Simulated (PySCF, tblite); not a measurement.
# C6H7BF2: geometry, infrared bands and NMR shifts

Aim: predict the infrared bands and NMR shifts of C6H7BF2 (`C=C/C=C\C(=C)B(F)F`).

Programs: tblite 0.8.0 and PySCF 2.14.0, with density-fitted response routines of our own. Each step states its level of theory. These are calculated values for one molecule in the gas phase, unless marked as measured. Atoms count from 0, in the outputs and in this text.

## (1) The molecule as given

16 atoms, charge 0, multiplicity 1; geometry from: force field or distance geometry start.

Bonds of the start (Å): C0–C1 1.34, C1–C2 1.48, C2–C3 1.35, C3–C4 1.47, C4–C5 1.34, C4–B6 1.59, B6–F7 1.45, B6–F8 1.44, C0–H9 1.08, C0–H10 1.08, C1–H11 1.07, C2–H12 1.08, C3–H13 1.09, C5–H14 1.08, C5–H15 1.09.

## (2) Geometry optimisation with GFN2-xTB

What the job is given:

```
{"job": {"kind": "relax", "xc": "GFN2-xTB", "basis": "xTB"}, "charge": 0, "multiplicity": 1}
C      2.899900    -0.219200    -0.589500
C      1.561100    -0.228800    -0.489900
C      0.920200    -0.160300     0.844200
C     -0.416800    -0.075800     1.009500
C     -1.409700     0.041600    -0.063000
C     -2.445900    -0.801700    -0.113200
B     -1.332700     1.247800    -1.093700
F     -0.304400     2.260700    -0.943300
F     -2.315500     1.380000    -2.136200
H      3.521100    -0.133300     0.290000
H      3.352100    -0.287100    -1.565700
H      0.973800    -0.332700    -1.381300
H      1.528200    -0.217200     1.736400
H     -0.790500    -0.156200     2.028200
H     -3.218100    -0.706400    -0.861900
H     -2.530300    -1.602500     0.624400
```

Command:

```console
$ OMP_NUM_THREADS=1 python probes_run.py task.json out
```

The driver reads the jobs from task.json and runs them one after another.

Standard output:

```text
step      E/eV     max force
  0    -737.37059    3.591
  1    -737.74916    2.398
  2    -737.87107    3.229
  3    -737.97813    0.764
  4    -738.00542    0.357
  5    -738.02352    0.251
  6    -738.02615    0.148
  7    -738.02973    0.143
  8    -738.03134    0.116
  9    -738.03252    0.080
 10    -738.03311    0.078
 11    -738.03365    0.070
 12    -738.03414    0.073
 13    -738.03458    0.072
 14    -738.03504    0.062
 15    -738.03565    0.069
 16    -738.03645    0.085
 17    -738.03732    0.106
 18    -738.03813    0.097
 19    -738.03887    0.064
 20    -738.03959    0.070
 21    -738.04028    0.061
 22    -738.04092    0.076
 23    -738.04151    0.085
 24    -738.04213    0.084
 25    -738.04295    0.083
 26    -738.04399    0.095
 27    -738.04502    0.082
 28    -738.04582    0.065
 29    -738.04649    0.064
 30    -738.04716    0.075
 31    -738.04806    0.081
 32    -738.04917    0.098
 33    -738.05028    0.086
 34    -738.05127    0.074
 35    -738.05219    0.085
 36    -738.05312    0.081
 37    -738.05398    0.066
 38    -738.05460    0.059
 39    -738.05497    0.059
 40    -738.05531    0.063
 41    -738.05582    0.055
 42    -738.05653    0.073
 43    -738.05730    0.086
 44    -738.05809    0.077
 45    -738.05897    0.080
 46    -738.05989    0.087
 47    -738.06091    0.075
 48    -738.06199    0.099
 49    -738.06283    0.112
 50    -738.06281    0.153
 51    -738.06412    0.063
 52    -738.06460    0.046
 53    -738.06515    0.036
 54    -738.06535    0.036
 55    -738.06572    0.046
 56    -738.06598    0.048
 57    -738.06625    0.033
 58    -738.06638    0.036
 59    -738.06658    0.033
 60    -738.06683    0.035
 61    -738.06710    0.031
 62    -738.06730    0.029
 63    -738.06744    0.030
 64    -738.06758    0.032
 65    -738.06776    0.038
 66    -738.06794    0.039
 67    -738.06813    0.039
 68    -738.06835    0.041
 69    -738.06873    0.049
 70    -738.06933    0.058
 71    -738.06996    0.086
 72    -738.07043    0.064
 73    -738.07087    0.044
 74    -738.07112    0.041
 75    -738.07143    0.049
 76    -738.07181    0.045
 77    -738.07213    0.044
 78    -738.07242    0.050
 79    -738.07277    0.055
 80    -738.07326    0.056
 81    -738.07380    0.080
 82    -738.07425    0.078
 83    -738.07458    0.055
 84    -738.07483    0.031
 85    -738.07507    0.025
 86    -738.07525    0.041
 87    -738.07536    0.038
 88    -738.07545    0.028
 89    -738.07554    0.023
 90    -738.07561    0.015
 91    -738.07566    0.014
 92    -738.07569    0.016
 93    -738.07573    0.015
 94    -738.07578    0.014
 95    -738.07581    0.014
 96    -738.07583    0.011
 97    -738.07585    0.011
 98    -738.07588    0.013
 99    -738.07591    0.012
100    -738.07594    0.007
```

Along the way: (not every step is listed)

```csv
step,energy from step 0 (eV),largest force (eV/Å)
0,0.0000,3.5915
1,-0.3786,2.3978
2,-0.5005,3.2294
3,-0.6075,0.7636
4,-0.6348,0.3566
5,-0.6529,0.2511
6,-0.6556,0.1481
7,-0.6591,0.1430
8,-0.6608,0.1165
16,-0.6659,0.0854
24,-0.6715,0.0839
32,-0.6786,0.0982
40,-0.6847,0.0627
48,-0.6914,0.0990
56,-0.6954,0.0481
64,-0.6970,0.0319
72,-0.6998,0.0642
80,-0.7027,0.0564
88,-0.7049,0.0277
95,-0.7052,0.0137
96,-0.7052,0.0110
97,-0.7053,0.0110
98,-0.7053,0.0132
99,-0.7053,0.0121
100,-0.7053,0.0073
```

Close pairs (by a distance rule), those that changed most:

```csv
bond,before (Å),after (Å),change (Å)
B6–F7,1.451,1.320,-0.131
B6–F8,1.439,1.321,-0.118
C1–C2,1.482,1.441,-0.040
C4–B6,1.588,1.568,-0.020
C5–H15,1.092,1.078,-0.014
C0–C1,1.343,1.330,-0.012
C1–H11,1.073,1.084,+0.012
C2–C3,1.350,1.342,-0.008
```

The end geometry stands in the next job.

## (3) Infrared spectrum with GFN2-xTB

What the job is given:

```
{"job": {"kind": "ir", "xc": "GFN2-xTB", "basis": "xTB"}, "charge": 0, "multiplicity": 1}
C      2.901612    -0.005339    -0.605404
C      1.579482    -0.073355    -0.473058
C      0.916522    -0.302591     0.785888
C     -0.410957    -0.316427     0.981207
C     -1.423825    -0.031632    -0.029965
C     -2.651894    -0.558193     0.090894
B     -1.128473     0.968299    -1.201093
F     -0.514249     2.124279    -1.028173
F     -1.589058     0.792117    -2.426904
H      3.557805    -0.108180     0.243380
H      3.372640     0.158278    -1.558819
H      0.945308     0.027309    -1.346779
H      1.567213    -0.512493     1.625155
H     -0.792486    -0.588804     1.956586
H     -3.421075    -0.368862    -0.637539
H     -2.916164    -1.195463     0.919752
```

Standard output:

```text
mode    cm-1     km/mol
  1      35.2      0.35
  2      59.8      0.16
  3      77.8      0.30
  4     156.7      0.53
  5     184.2      0.31
  6     227.6      5.13
  7     266.8      3.28
  8     327.0      3.92
  9     373.2     11.93
 10     442.9     14.60
 11     488.3     16.58
 12     546.2     43.53
 13     627.6     42.02
 14     671.1      4.25
 15     694.8      6.99
 16     717.4      2.96
 17     832.6     19.82
 18     887.7      7.56
 19     904.4     19.26
 20     914.7      1.89
 21     921.3      1.99
 22     964.0      0.85
 23    1021.1     10.97
 24    1101.9     26.24
 25    1170.7     94.21
 26    1244.6     67.61
 27    1253.0    368.70
 28    1277.7     11.71
 29    1310.0    149.14
 30    1346.8     23.90
 31    1400.8     11.84
 32    1419.4      1.39
 33    1607.9      9.03
 34    1629.4      3.68
 35    1655.6      0.13
 36    3025.8     49.05
 37    3049.5      6.86
 38    3064.0     61.04
 39    3091.1     14.92
 40    3101.7     17.10
 41    3131.6     17.34
 42    3135.5     35.78
```

Which atoms move in the most intense modes:

```csv
cm⁻¹,km/mol,atoms
546,43.5,"B6 22 %, C4 17 %"
628,42.0,"B6 22 %, C4 17 %, H15 16 %, H14 12 %"
1171,94.2,"B6 24 %, H13 11 %, C4 11 %"
1245,67.6,"H12 46 %, H13 16 %, B6 14 %"
1253,368.7,"B6 70 %, F8 14 %, F7 11 %"
1310,149.1,"C4 30 %, B6 27 %, H13 24 %"
3026,49.0,H11 89 %
3064,61.0,"H12 58 %, H13 32 %"
```

## (4) Nuclear shieldings: PBE0/pcSseg-1

Settings changed since step 3:

```diff
@@ -1,2 +1,2 @@
-{"job": {"kind": "ir", "xc": "GFN2-xTB", "basis": "xTB"}, "charge": 0, "multiplicity": 1}
+{"job": {"kind": "nmr", "xc": "PBE0", "basis": "pcSseg-1"}, "charge": 0, "multiplicity": 1}
 C      2.901612    -0.005339    -0.605404
```

Level: GIAO PBE0/pcSseg-1 NMR shielding, non-relativistic, gas phase.

Standard output:

```text
coarse grid: 14120 points
cycle   1  E = -456.7548586140  dE =  1.192e+00  |g| = 6.687e-01  |ddm| = 3.735e+00
cycle   2  E = -456.7151253460  dE =  3.973e-02  |g| = 8.878e-01  |ddm| = 9.726e-01
cycle   3  E = -456.8369772717  dE = -1.219e-01  |g| = 8.015e-02  |ddm| = 5.094e-01
cycle   4  E = -456.8382344662  dE = -1.257e-03  |g| = 3.356e-02  |ddm| = 9.746e-02
cycle   5  E = -456.8384570544  dE = -2.226e-04  |g| = 1.725e-02  |ddm| = 4.245e-02
cycle   6  E = -456.8385336821  dE = -7.663e-05  |g| = 2.134e-03  |ddm| = 1.555e-02
cycle   7  E = -456.8385347491  dE = -1.067e-06  |g| = 6.138e-04  |ddm| = 2.500e-03
final grid: 139272 points
cycle   8  E = -456.8997690074  dE = -7.154e-05  |g| = 7.117e-03  |ddm| = 4.565e-02
cycle   9  E = -456.8997702496  dE = -1.242e-06  |g| = 6.795e-03  |ddm| = 1.253e-02
cycle  10  E = -456.8997819610  dE = -1.171e-05  |g| = 6.264e-04  |ddm| = 6.126e-03
cycle  11  E = -456.8997820239  dE = -6.280e-08  |g| = 3.641e-04  |ddm| = 7.830e-04
cycle  12  E = -456.8997820567  dE = -3.290e-08  |g| = 9.298e-05  |ddm| = 3.781e-04
cycle  13  E = -456.8997820588  dE = -2.037e-09  |g| = 2.359e-05  |ddm| = 9.665e-05
cycle  14  E = -456.8997820589  dE = -1.066e-10  |g| = 6.257e-06  |ddm| = 2.630e-05
converged SCF energy = -456.8997820589

GIAO shielding tensors (ppm)
atom      isotropic    diamagn.    paramagn.     s11        s22        s33       span
  0 C       60.071     252.056    -191.985    -45.881     64.464    161.629    207.509
  1 C       45.918     259.453    -213.535    -71.856     48.749    160.860    232.716
  2 C       46.907     255.178    -208.270    -53.602     50.117    144.207    197.809
  3 C       47.636     253.891    -206.255    -51.122     54.676    139.353    190.475
  4 C       42.912     261.881    -218.969    -67.134     25.085    170.785    237.920
  5 C       45.121     251.385    -206.265    -71.526     46.894    159.994    231.520
  6 B       75.641     194.588    -118.947     57.746     82.464     86.712     28.966
  7 F      248.258     469.537    -221.280     87.652    282.326    374.795    287.143
  8 F      249.971     466.619    -216.648     89.267    290.548    370.097    280.830
  9 H       26.097      30.489      -4.392     23.175     25.431     29.685      6.510
 10 H       26.138      29.242      -3.105     23.495     25.101     29.818      6.322
 11 H       25.117      34.849      -9.732     21.401     23.132     30.819      9.418
 12 H       25.365      33.087      -7.723     23.216     24.406     28.471      5.255
 13 H       25.279      33.147      -7.868     23.281     24.291     28.264      4.984
 14 H       25.501      29.092      -3.591     21.665     24.936     29.901      8.236
 15 H       25.517      30.698      -5.181     22.152     25.120     29.279      7.126
```

Run time: 59 s. Hardware: 1 thread of Arm Neoverse N1, shared host; peak memory 0.84 GiB.

The references, computed at this level on geometries of the same kind, shield at (ppm): ¹H TMS 31.72, ¹³C TMS 186.9, ¹⁹F CFCl3 170.9, ¹¹B BF3·OEt2 100.1. Their shielding less the atom's gives the shift. The references are single molecules in the gas phase, so shifts against H2O, NH3, PH3, H3PO4 or CFCl3 are not on the usual liquid scales and can be off by tens of ppm. Atoms listed in one row are averaged.

```csv
atoms,environment,σ (ppm),δ (ppm),δ scaled to CDCl3
C4,fully substituted alkene carbon,42.9,144.0,138.6
C5,terminal =CH2 carbon,45.1,141.8,136.5
C1,alkene CH,45.9,141.0,135.7
C2,alkene CH,46.9,140.0,134.7
C3,alkene CH,47.6,139.3,134.0
C0,terminal =CH2 carbon,60.1,126.9,121.9
H11,hydrogen on an alkene CH,25.12,6.60,6.33
H13,hydrogen on an alkene CH,25.28,6.44,6.18
H12,hydrogen on an alkene CH,25.36,6.35,6.09
H14,hydrogen on a terminal =CH2 carbon,25.50,6.22,5.97
H15,hydrogen on a terminal =CH2 carbon,25.52,6.20,5.95
H9,hydrogen on a terminal =CH2 carbon,26.10,5.62,5.40
H10,hydrogen on a terminal =CH2 carbon,26.14,5.58,5.37
B6,"boron bonded to C, 2 F",75.6,24.4,–
"F7, F8",fluorine bonded to B,249.1,-78.2,–
```

The scaled column applies a straight-line fit of computed shieldings to shifts measured in CDCl3, and one for carbons that bear F (root-mean-square error 0.16 ppm for H, 1.9 ppm for C).

The run also stored atomic charges by several schemes (e):

```csv
atoms,Mulliken,IAO,Hirshfeld,ESP fit
C0,-0.12,-0.30,-0.08,-0.50
C1,-0.23,-0.13,-0.04,0.07
C2,-0.10,-0.14,-0.04,-0.24
C3,-0.06,-0.14,-0.05,-0.19
C4,-0.47,-0.17,-0.08,-0.10
C5,-0.08,-0.26,-0.07,-0.39
B6,0.83,0.70,0.30,0.72
"F7, F8",-0.29,-0.31,-0.14,-0.30
```

Mayer bond orders: C0–C1 1.92, C1–C2 1.10, C2–C3 1.80, C3–C4 1.07, C4–C5 1.90, C4–B6 0.90, B6–F7 1.11, B6–F8 1.11.

## (5) Summary of results

| quantity | value |
| --- | --- |
| strongest single infrared mode (GFN2-xTB) | 1253 cm⁻¹, 369 km/mol |
| zero-point energy (GFN2-xTB) | 72.0 kcal/mol |
| ¹³C shifts against TMS (PBE0/pcSseg-1) | 144.0, 141.8, 141.0, 140.0, 139.3, 126.9 ppm |
| ¹H shifts against TMS (PBE0/pcSseg-1) | 6.60, 6.44, 6.35, 6.22, 6.20, 5.62, 5.58 ppm |
| ¹¹B shifts against BF3·OEt2 (PBE0/pcSseg-1) | 24.4 ppm |
| ¹⁹F shifts against CFCl3 (PBE0/pcSseg-1, means over atoms taken as alike) | -78.2 ppm |

What this shows: Relaxing lowered the energy by 0.705 eV in 100 steps; the close pair that moved most is B6–F7, from 1.451 to 1.320 Å. All 42 modes are real, so the xTB geometry is a minimum. The strongest single mode, at 1253 cm⁻¹, moves mainly B6. GFN2-xTB is a fitted tight-binding method: band positions and strengths are rough. Its intensities can rank the bands wrongly. At PBE0/pcSseg-1: The largest span, 284 ppm, is at F7, F8, where the paramagnetic term is -219 ppm.
